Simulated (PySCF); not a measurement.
# C₃H₅BF₂: spin-spin couplings at several levels of theory, part 2 of 3

PySCF 2.14.0. Atoms count from 0. The steps go on from the part before.

### Step 6. Spin-spin couplings: PBE0/pcJ-1

The job: settings as JSON, then the geometry in Å.

```
{"job": {"kind": "j", "xc": "PBE0", "basis": "pcJ-1"}, "charge": 0, "multiplicity": 1}
F      1.727290    -2.156049     0.411206
B      1.127856    -1.128069    -0.163475
F      1.565440    -0.789858    -1.368697
C     -0.013078    -0.346563     0.508348
C     -0.094675     1.149473     0.245330
C     -1.088268     0.250571    -0.383527
H     -0.333992    -0.681271     1.498723
H      0.677911     1.592296    -0.389033
H     -0.410159     1.778591     1.081122
H     -2.109178     0.242235     0.006001
H     -1.011827     0.065101    -1.458276
```

Level: PBE0/pcJ-1 indirect spin-spin coupling, non-relativistic, gas phase.

The program printed:

```text
coarse grid: 9616 points
cycle   1  E = -341.5043835337  dE =  7.170e-01  |g| = 6.223e-01  |ddm| = 2.668e+00
cycle   2  E = -341.4652032036  dE =  3.918e-02  |g| = 8.446e-01  |ddm| = 7.352e-01
cycle   3  E = -341.5695262575  dE = -1.043e-01  |g| = 4.427e-02  |ddm| = 4.054e-01
cycle   4  E = -341.5697392051  dE = -2.129e-04  |g| = 3.236e-02  |ddm| = 5.403e-02
cycle   5  E = -341.5699706711  dE = -2.315e-04  |g| = 3.562e-03  |ddm| = 2.421e-02
cycle   6  E = -341.5699731654  dE = -2.494e-06  |g| = 5.692e-04  |ddm| = 3.563e-03
final grid: 94904 points
cycle   7  E = -341.6121130695  dE = -1.447e-04  |g| = 7.172e-03  |ddm| = 1.952e-02
cycle   8  E = -341.6121078210  dE =  5.249e-06  |g| = 8.485e-03  |ddm| = 1.125e-02
cycle   9  E = -341.6121249593  dE = -1.714e-05  |g| = 3.794e-04  |ddm| = 6.226e-03
cycle  10  E = -341.6121249762  dE = -1.695e-08  |g| = 2.557e-04  |ddm| = 5.269e-04
cycle  11  E = -341.6121249873  dE = -1.107e-08  |g| = 5.364e-05  |ddm| = 1.940e-04
cycle  12  E = -341.6121249878  dE = -4.835e-10  |g| = 1.019e-05  |ddm| = 3.225e-05
converged SCF energy = -341.6121249878

Indirect spin-spin couplings (Hz)
  i      j    bonds     total        FC       PSO       DSO        SD
  0 F    1 B    1   -125.778   -76.411   -50.441     0.979     0.095
  0 F    2 F    2   -179.142    49.701  -231.976    -0.974     4.107
  0 F    3 C    2     46.740    52.445    -6.174    -0.012     0.480
  0 F    4 C    3      0.480     1.113    -0.194    -0.261    -0.177
  0 F    5 C    3      0.650     1.229    -0.194    -0.266    -0.119
  0 F    6 H    3     -4.090    -2.084    -1.639    -0.053    -0.314
  0 F    7 H    4      0.157     0.586     0.522    -0.920    -0.031
  0 F    8 H    4      0.432     0.552     1.158    -1.076    -0.202
  0 F    9 H    4      0.506     0.606     1.178    -1.089    -0.190
  1 B    2 F    1   -123.515   -75.613   -49.104     1.032     0.170
  1 B    3 C    1    103.755   105.089    -2.013     0.427     0.252
  1 B    4 C    2     -1.599    -1.461    -0.125     0.054    -0.066
  1 B    5 C    2     -1.556    -1.424    -0.122     0.052    -0.061
  1 B    6 H    2     -1.868    -1.623    -0.299     0.047     0.007
  1 B    7 H    3      5.464     5.522    -0.351     0.286     0.008
  1 B    8 H    3      3.572     3.555     0.385    -0.333    -0.035
  1 B    9 H    3      3.651     3.632     0.388    -0.335    -0.034
  1 B   10 H    3      5.501     5.567    -0.351     0.278     0.006
  2 F    3 C    2     33.533    39.841    -6.605    -0.019     0.316
  2 F    4 C    3      0.722     0.897     0.314     0.010    -0.499
  2 F    5 C    3      0.743     0.945     0.267     0.012    -0.481
  2 F    6 H    3     16.422    17.615     0.632    -1.863     0.037
  2 F    7 H    4     -0.664    -0.212    -1.220     0.961    -0.193
  2 F    8 H    4      0.311     0.279     1.417    -1.294    -0.091
  2 F    9 H    4      0.269     0.250     1.392    -1.290    -0.084
  2 F   10 H    4     -0.691    -0.200    -1.270     0.975    -0.195
  3 C    4 C    1      8.461     8.804    -0.546     0.202         -
  3 C    5 C    1      8.939     9.306    -0.569     0.202         -
  3 C    6 H    1    154.219   152.436     0.767     1.016         -
  3 C    7 H    2     -0.930    -1.121     0.418    -0.227         -
  3 C    8 H    2     -2.730    -2.871     0.391    -0.250         -
  3 C    9 H    2     -2.767    -2.904     0.387    -0.250         -
  3 C   10 H    2     -1.004    -1.192     0.417    -0.228         -
  4 C    5 C    1     18.547    20.134    -1.763     0.176         -
  4 C    6 H    2     -2.398    -2.564     0.435    -0.270         -
  4 C    7 H    1    163.677   162.338     0.494     0.844         -
  4 C    8 H    1    163.342   161.970     0.580     0.792         -
  4 C    9 H    2     -1.983    -1.913     0.299    -0.370         -
  4 C   10 H    2     -2.471    -2.420     0.276    -0.328         -
  5 C    6 H    2     -2.315    -2.477     0.435    -0.273         -
  5 C    7 H    2     -2.456    -2.405     0.276    -0.328         -
  5 C    8 H    2     -1.976    -1.906     0.300    -0.370         -
  5 C    9 H    1    163.025   161.646     0.586     0.793         -
  5 C   10 H    1    163.650   162.311     0.494     0.846         -
  6 H    7 H    3      6.299     6.312     2.581    -2.595         -
  6 H    8 H    3      9.869     9.916     0.078    -0.125         -
  6 H    9 H    3      9.828     9.876     0.083    -0.131         -
  6 H   10 H    3      6.380     6.393     2.588    -2.601         -
  7 H    8 H    2     -5.257    -5.398     3.005    -2.864         -
  7 H    9 H    3      6.573     6.651     2.675    -2.754         -
  7 H   10 H    3      9.542     9.622     0.127    -0.207         -
  8 H    9 H    3      8.980     9.093     0.352    -0.465         -
  8 H   10 H    3      6.583     6.662     2.675    -2.753         -
  9 H   10 H    2     -5.319    -5.459     3.002    -2.862         -
```

Wall time 42 s (1 thread of Arm Neoverse N1, shared host); peak memory 0.91 GiB.

This run: J(F0,F2) -179.1 Hz, J(C4,H7) 163.7 Hz, J(C4,H8) 163.2 Hz (means over like pairs).

### Step 7. J couplings: B97-2/pcJ-1

Same as in step 6 but for these lines:

```diff
@@ -1,2 +1,2 @@
-{"job": {"kind": "j", "xc": "PBE0", "basis": "pcJ-1"}, "charge": 0, "multiplicity": 1}
+{"job": {"kind": "j", "xc": "B97-2", "basis": "pcJ-1"}, "charge": 0, "multiplicity": 1}
 F      1.727290    -2.156049     0.411206
```

Method: B97-2/pcJ-1 indirect spin-spin coupling, non-relativistic, gas phase.

The program printed:

```text
coarse grid: 9616 points
cycle   1  E = -341.7645252716  dE =  6.961e-01  |g| = 6.783e-01  |ddm| = 2.676e+00
cycle   2  E = -341.7079337174  dE =  5.659e-02  |g| = 9.523e-01  |ddm| = 8.132e-01
cycle   3  E = -341.8399144765  dE = -1.320e-01  |g| = 4.981e-02  |ddm| = 4.608e-01
cycle   4  E = -341.8402323158  dE = -3.178e-04  |g| = 3.472e-02  |ddm| = 6.125e-02
cycle   5  E = -341.8405002715  dE = -2.680e-04  |g| = 3.711e-03  |ddm| = 2.615e-02
cycle   6  E = -341.8405029893  dE = -2.718e-06  |g| = 6.340e-04  |ddm| = 3.861e-03
final grid: 94904 points
cycle   7  E = -341.8714652279  dE = -1.751e-04  |g| = 1.559e-02  |ddm| = 2.222e-02
cycle   8  E = -341.8714390615  dE =  2.617e-05  |g| = 2.052e-02  |ddm| = 1.489e-02
cycle   9  E = -341.8714935686  dE = -5.451e-05  |g| = 1.005e-03  |ddm| = 9.171e-03
cycle  10  E = -341.8714937089  dE = -1.403e-07  |g| = 5.015e-04  |ddm| = 1.031e-03
cycle  11  E = -341.8714937688  dE = -5.993e-08  |g| = 6.147e-05  |ddm| = 4.143e-04
cycle  12  E = -341.8714937696  dE = -7.558e-10  |g| = 1.200e-05  |ddm| = 4.734e-05
converged SCF energy = -341.8714937696

Indirect spin-spin couplings (Hz)
  i      j    bonds     total        FC       PSO       DSO        SD
  0 F    1 B    1   -124.345   -76.815   -48.750     0.977     0.244
  0 F    2 F    2   -196.259    22.788  -222.514    -0.974     4.442
  0 F    3 C    2     44.985    50.454    -5.915    -0.012     0.458
  0 F    4 C    3      0.329     0.958    -0.181    -0.261    -0.187
  0 F    5 C    3      0.495     1.077    -0.181    -0.266    -0.134
  0 F    6 H    3     -3.955    -2.026    -1.584    -0.054    -0.291
  0 F    8 H    4      0.346     0.470     1.152    -1.077    -0.200
  0 F    9 H    4      0.414     0.520     1.172    -1.090    -0.189
  1 B    2 F    1   -121.459   -75.304   -47.495     1.030     0.310
  1 B    3 C    1    105.613   106.913    -1.964     0.427     0.236
  1 B    4 C    2     -1.080    -0.952    -0.121     0.053    -0.061
  1 B    5 C    2     -1.041    -0.918    -0.118     0.052    -0.057
  1 B    6 H    2     -1.237    -0.993    -0.291     0.046     0.001
  1 B    7 H    3      5.190     5.246    -0.350     0.286     0.008
  1 B    8 H    3      3.583     3.564     0.386    -0.333    -0.033
  1 B    9 H    3      3.662     3.641     0.388    -0.336    -0.031
  1 B   10 H    3      5.232     5.296    -0.349     0.278     0.007
  2 F    3 C    2     32.862    38.821    -6.300    -0.019     0.360
  2 F    4 C    3      0.905     1.075     0.307     0.010    -0.487
  2 F    5 C    3      0.944     1.142     0.261     0.012    -0.472
  2 F    6 H    3     15.383    16.520     0.669    -1.863     0.057
  2 F    8 H    4      0.458     0.419     1.411    -1.295    -0.077
  2 F    9 H    4      0.420     0.395     1.386    -1.291    -0.070
  2 F   10 H    4     -0.166     0.355    -1.272     0.975    -0.224
  3 C    4 C    1      7.989     8.316    -0.529     0.202         -
  3 C    5 C    1      8.447     8.796    -0.552     0.202         -
  3 C    6 H    1    146.903   145.127     0.760     1.015         -
  3 C    7 H    2     -0.330    -0.522     0.420    -0.228         -
  3 C    8 H    2     -2.115    -2.255     0.391    -0.250         -
  3 C    9 H    2     -2.140    -2.277     0.387    -0.250         -
  3 C   10 H    2     -0.390    -0.579     0.418    -0.229         -
  4 C    5 C    1     17.708    19.247    -1.715     0.176         -
  4 C    6 H    2     -1.671    -1.836     0.435    -0.270         -
  4 C    7 H    1    156.849   155.526     0.480     0.843         -
  4 C    8 H    1    156.361   155.001     0.569     0.791         -
  4 C    9 H    2     -1.124    -1.055     0.302    -0.371         -
  4 C   10 H    2     -1.587    -1.538     0.279    -0.328         -
  5 C    6 H    2     -1.586    -1.748     0.435    -0.273         -
  5 C    7 H    2     -1.575    -1.526     0.279    -0.328         -
  5 C    8 H    2     -1.119    -1.050     0.303    -0.371         -
  5 C    9 H    1    156.041   154.674     0.574     0.792         -
  5 C   10 H    1    156.815   155.491     0.480     0.845         -
  6 H    7 H    3      5.851     5.863     2.584    -2.597         -
  6 H    8 H    3      9.160     9.205     0.081    -0.126         -
  6 H    9 H    3      9.124     9.169     0.085    -0.131         -
  6 H   10 H    3      5.928     5.940     2.591    -2.603         -
  7 H    8 H    2     -4.089    -4.233     3.013    -2.869         -
  7 H    9 H    3      6.080     6.158     2.678    -2.756         -
  7 H   10 H    3      8.810     8.887     0.130    -0.208         -
  8 H    9 H    3      8.287     8.398     0.355    -0.466         -
  8 H   10 H    3      6.091     6.168     2.678    -2.755         -
  9 H   10 H    2     -4.152    -4.296     3.011    -2.867         -
```

Run time: 42 s. Hardware: 1 thread of Arm Neoverse N1, shared host; peak memory 0.91 GiB.

Key values: J(F0,F2) -196.3 Hz, J(C4,H7) 156.8 Hz, J(C4,H8) 156.2 Hz (means over like pairs).

### Step 8. Spin-spin couplings: CAM-B3LYP/pcJ-1

Same as in step 7 but for these lines:

```diff
@@ -1,2 +1,2 @@
-{"job": {"kind": "j", "xc": "B97-2", "basis": "pcJ-1"}, "charge": 0, "multiplicity": 1}
+{"job": {"kind": "j", "xc": "CAM-B3LYP", "basis": "pcJ-1"}, "charge": 0, "multiplicity": 1}
 F      1.727290    -2.156049     0.411206
```

Method: CAM-B3LYP/pcJ-1 indirect spin-spin coupling, non-relativistic, gas phase.

The program printed:

```text
coarse grid: 9616 points
cycle   1  E = -341.7307852267  dE =  8.597e-01  |g| = 6.633e-01  |ddm| = 2.620e+00
cycle   2  E = -341.7187712836  dE =  1.201e-02  |g| = 8.086e-01  |ddm| = 6.680e-01
cycle   3  E = -341.8045319892  dE = -8.576e-02  |g| = 4.012e-02  |ddm| = 3.406e-01
cycle   4  E = -341.8047724477  dE = -2.405e-04  |g| = 2.527e-02  |ddm| = 4.215e-02
cycle   5  E = -341.8049117736  dE = -1.393e-04  |g| = 4.541e-03  |ddm| = 1.933e-02
cycle   6  E = -341.8049166188  dE = -4.845e-06  |g| = 5.855e-04  |ddm| = 4.027e-03
final grid: 94904 points
cycle   7  E = -341.8528396809  dE = -1.566e-04  |g| = 4.575e-03  |ddm| = 1.140e-02
cycle   8  E = -341.8528402832  dE = -6.023e-07  |g| = 3.905e-03  |ddm| = 5.014e-03
cycle   9  E = -341.8528433770  dE = -3.094e-06  |g| = 4.246e-04  |ddm| = 2.510e-03
cycle  10  E = -341.8528434063  dE = -2.932e-08  |g| = 1.709e-04  |ddm| = 3.171e-04
cycle  11  E = -341.8528434107  dE = -4.412e-09  |g| = 3.567e-05  |ddm| = 1.014e-04
cycle  12  E = -341.8528434110  dE = -2.807e-10  |g| = 7.931e-06  |ddm| = 3.620e-05
converged SCF energy = -341.8528434110

Indirect spin-spin couplings (Hz)
  i      j    bonds     total        FC       PSO       DSO        SD
  0 F    1 B    1   -118.655   -68.049   -51.773     0.972     0.195
  0 F    2 F    2   -180.993    48.863  -232.871    -0.975     3.990
  0 F    3 C    2     48.799    54.646    -6.315    -0.012     0.480
  0 F    4 C    3      0.582     1.174    -0.140    -0.261    -0.191
  0 F    5 C    3      0.765     1.304    -0.139    -0.266    -0.134
  0 F    6 H    3     -3.525    -1.577    -1.595    -0.053    -0.300
  0 F    8 H    4      0.380     0.485     1.167    -1.076    -0.196
  0 F    9 H    4      0.448     0.534     1.187    -1.089    -0.184
  1 B    2 F    1   -117.381   -68.292   -50.412     1.025     0.298
  1 B    3 C    1    105.826   107.177    -2.065     0.425     0.288
  1 B    4 C    2     -1.346    -1.213    -0.125     0.053    -0.061
  1 B    5 C    2     -1.295    -1.169    -0.122     0.052    -0.056
  1 B    6 H    2     -1.357    -1.114    -0.293     0.045     0.006
  1 B    7 H    3      5.512     5.570    -0.351     0.286     0.007
  1 B    8 H    3      3.471     3.451     0.387    -0.334    -0.033
  1 B    9 H    3      3.548     3.527     0.389    -0.336    -0.031
  1 B   10 H    3      5.545     5.612    -0.350     0.278     0.005
  2 F    3 C    2     34.574    40.990    -6.685    -0.020     0.289
  2 F    4 C    3      0.972     1.163     0.323     0.010    -0.524
  2 F    5 C    3      1.030     1.249     0.275     0.012    -0.506
  2 F    6 H    3     16.407    17.565     0.672    -1.864     0.035
  2 F    7 H    4     -0.508    -0.038    -1.224     0.961    -0.207
  2 F    8 H    4      0.326     0.290     1.417    -1.295    -0.086
  2 F    9 H    4      0.293     0.271     1.393    -1.291    -0.079
  2 F   10 H    4     -0.529    -0.019    -1.275     0.975    -0.210
  3 C    4 C    1      9.447     9.803    -0.558     0.201         -
  3 C    5 C    1      9.937    10.318    -0.582     0.202         -
  3 C    6 H    1    159.928   158.114     0.804     1.010         -
  3 C    7 H    2     -0.452    -0.641     0.417    -0.228         -
  3 C    8 H    2     -2.224    -2.361     0.387    -0.250         -
  3 C    9 H    2     -2.255    -2.388     0.383    -0.250         -
  3 C   10 H    2     -0.515    -0.702     0.416    -0.229         -
  4 C    5 C    1     19.772    21.392    -1.796     0.175         -
  4 C    6 H    2     -1.982    -2.142     0.430    -0.271         -
  4 C    7 H    1    169.922   168.559     0.527     0.836         -
  4 C    8 H    1    169.494   168.101     0.609     0.784         -
  4 C    9 H    2     -1.503    -1.431     0.298    -0.371         -
  4 C   10 H    2     -1.968    -1.916     0.276    -0.329         -
  5 C    6 H    2     -1.892    -2.049     0.430    -0.274         -
  5 C    7 H    2     -1.954    -1.902     0.276    -0.328         -
  5 C    8 H    2     -1.498    -1.426     0.299    -0.371         -
  5 C    9 H    1    169.166   167.767     0.615     0.785         -
  5 C   10 H    1    169.888   168.523     0.526     0.838         -
  6 H    7 H    3      6.396     6.414     2.580    -2.598         -
  6 H    8 H    3     10.225    10.274     0.075    -0.124         -
  6 H    9 H    3     10.191    10.241     0.080    -0.130         -
  6 H   10 H    3      6.479     6.497     2.586    -2.604         -
  7 H    8 H    2     -4.500    -4.631     3.003    -2.872         -
  7 H    9 H    3      6.738     6.820     2.675    -2.757         -
  7 H   10 H    3     10.050    10.130     0.127    -0.207         -
  8 H    9 H    3      9.545     9.659     0.350    -0.465         -
  8 H   10 H    3      6.746     6.828     2.674    -2.756         -
  9 H   10 H    2     -4.565    -4.696     3.001    -2.870         -
```

Wall time 59 s (1 thread of Arm Neoverse N1, shared host); peak memory 0.95 GiB.

In short: J(F0,F2) -181.0 Hz, J(C4,H7) 169.9 Hz, J(C4,H8) 169.3 Hz (means over like pairs).

### Step 9. Spin-spin couplings: BHandHLYP/pcJ-1

Same as in step 8 but for these lines:

```diff
@@ -1,2 +1,2 @@
-{"job": {"kind": "j", "xc": "CAM-B3LYP", "basis": "pcJ-1"}, "charge": 0, "multiplicity": 1}
+{"job": {"kind": "j", "xc": "BHandHLYP", "basis": "pcJ-1"}, "charge": 0, "multiplicity": 1}
 F      1.727290    -2.156049     0.411206
```

Method: BHandHLYP/pcJ-1 indirect spin-spin coupling, non-relativistic, gas phase.

The program printed:

```text
coarse grid: 9616 points
cycle   1  E = -341.7182904886  dE =  8.686e-01  |g| = 6.245e-01  |ddm| = 2.616e+00
cycle   2  E = -341.7280841805  dE = -9.794e-03  |g| = 6.563e-01  |ddm| = 5.936e-01
cycle   3  E = -341.7858490889  dE = -5.776e-02  |g| = 3.589e-02  |ddm| = 2.884e-01
cycle   4  E = -341.7860624474  dE = -2.134e-04  |g| = 1.966e-02  |ddm| = 3.707e-02
cycle   5  E = -341.7861471283  dE = -8.468e-05  |g| = 4.184e-03  |ddm| = 1.569e-02
cycle   6  E = -341.7861511166  dE = -3.988e-06  |g| = 5.334e-04  |ddm| = 3.514e-03
final grid: 94904 points
cycle   7  E = -341.8174271017  dE = -7.204e-05  |g| = 3.305e-03  |ddm| = 9.539e-03
cycle   8  E = -341.8174276695  dE = -5.678e-07  |g| = 2.807e-03  |ddm| = 4.155e-03
cycle   9  E = -341.8174294710  dE = -1.802e-06  |g| = 1.984e-04  |ddm| = 1.985e-03
cycle  10  E = -341.8174294818  dE = -1.076e-08  |g| = 6.609e-05  |ddm| = 2.439e-04
cycle  11  E = -341.8174294825  dE = -7.560e-10  |g| = 2.433e-05  |ddm| = 5.165e-05
converged SCF energy = -341.8174294825

Indirect spin-spin couplings (Hz)
  i      j    bonds     total        FC       PSO       DSO        SD
  0 F    1 B    1    -77.641   -29.060   -49.371     0.969    -0.179
  0 F    2 F    2    -97.938   111.615  -211.660    -0.973     3.080
  0 F    3 C    2     50.841    56.404    -6.037    -0.012     0.486
  0 F    4 C    3      1.459     2.012    -0.152    -0.261    -0.141
  0 F    5 C    3      1.679     2.182    -0.152    -0.266    -0.085
  0 F    6 H    3     -3.435    -1.547    -1.532    -0.057    -0.300
  0 F    8 H    4      0.455     0.564     1.158    -1.077    -0.190
  0 F    9 H    4      0.530     0.620     1.178    -1.090    -0.178
  1 B    2 F    1    -76.884   -29.822   -48.023     1.022    -0.061
  1 B    3 C    1    114.312   115.606    -2.017     0.423     0.300
  1 B    4 C    2     -1.991    -1.864    -0.121     0.053    -0.060
  1 B    5 C    2     -1.938    -1.817    -0.118     0.052    -0.055
  1 B    6 H    2     -2.451    -2.221    -0.281     0.042     0.009
  1 B    7 H    3      5.711     5.765    -0.348     0.285     0.010
  1 B    8 H    3      3.654     3.636     0.387    -0.334    -0.035
  1 B    9 H    3      3.734     3.714     0.390    -0.337    -0.033
  1 B   10 H    3      5.744     5.805    -0.348     0.278     0.008
  2 F    3 C    2     37.142    43.289    -6.374    -0.020     0.248
  2 F    4 C    3      2.014     2.187     0.302     0.010    -0.486
  2 F    5 C    3      2.043     2.244     0.256     0.012    -0.469
  2 F    6 H    3     18.525    19.630     0.734    -1.865     0.027
  2 F    7 H    4     -0.686    -0.225    -1.215     0.959    -0.205
  2 F    8 H    4      0.731     0.713     1.401    -1.297    -0.085
  2 F    9 H    4      0.689     0.684     1.377    -1.293    -0.079
  2 F   10 H    4     -0.707    -0.208    -1.264     0.973    -0.208
  3 C    4 C    1     13.988    14.428    -0.642     0.201         -
  3 C    5 C    1     14.528    14.992    -0.665     0.201         -
  3 C    6 H    1    173.098   171.306     0.790     1.002         -
  3 C    7 H    2     -1.477    -1.660     0.413    -0.230         -
  3 C    8 H    2     -3.383    -3.516     0.384    -0.252         -
  3 C    9 H    2     -3.425    -3.554     0.381    -0.252         -
  3 C   10 H    2     -1.557    -1.738     0.411    -0.230         -
  4 C    5 C    1     25.781    27.475    -1.869     0.175         -
  4 C    6 H    2     -3.279    -3.436     0.429    -0.272         -
  4 C    7 H    1    183.990   182.657     0.506     0.827         -
  4 C    8 H    1    183.674   182.315     0.585     0.774         -
  4 C    9 H    2     -2.823    -2.746     0.295    -0.372         -
  4 C   10 H    2     -3.305    -3.248     0.273    -0.330         -
  5 C    6 H    2     -3.174    -3.328     0.429    -0.275         -
  5 C    7 H    2     -3.286    -3.230     0.273    -0.330         -
  5 C    8 H    2     -2.814    -2.737     0.296    -0.373         -
  5 C    9 H    1    183.329   181.963     0.590     0.776         -
  5 C   10 H    1    183.958   182.624     0.506     0.828         -
  6 H    7 H    3      6.794     6.814     2.584    -2.604         -
  6 H    8 H    3     10.792    10.844     0.080    -0.132         -
  6 H    9 H    3     10.749    10.802     0.085    -0.137         -
  6 H   10 H    3      6.880     6.900     2.591    -2.610         -
  7 H    8 H    2     -6.266    -6.389     3.012    -2.889         -
  7 H    9 H    3      7.177     7.262     2.678    -2.762         -
  7 H   10 H    3     10.524    10.607     0.131    -0.214         -
  8 H    9 H    3      9.970    10.087     0.355    -0.472         -
  8 H   10 H    3      7.185     7.270     2.677    -2.762         -
  9 H   10 H    2     -6.338    -6.461     3.010    -2.887         -
```

Wall time 46 s (1 thread of Arm Neoverse N1, shared host); peak memory 0.91 GiB.

In short: J(C4,H7) 184.0 Hz, J(C4,H8) 183.5 Hz, J(C3,H6) 173.1 Hz (means over like pairs).

(Continued in part 3 of 3.)
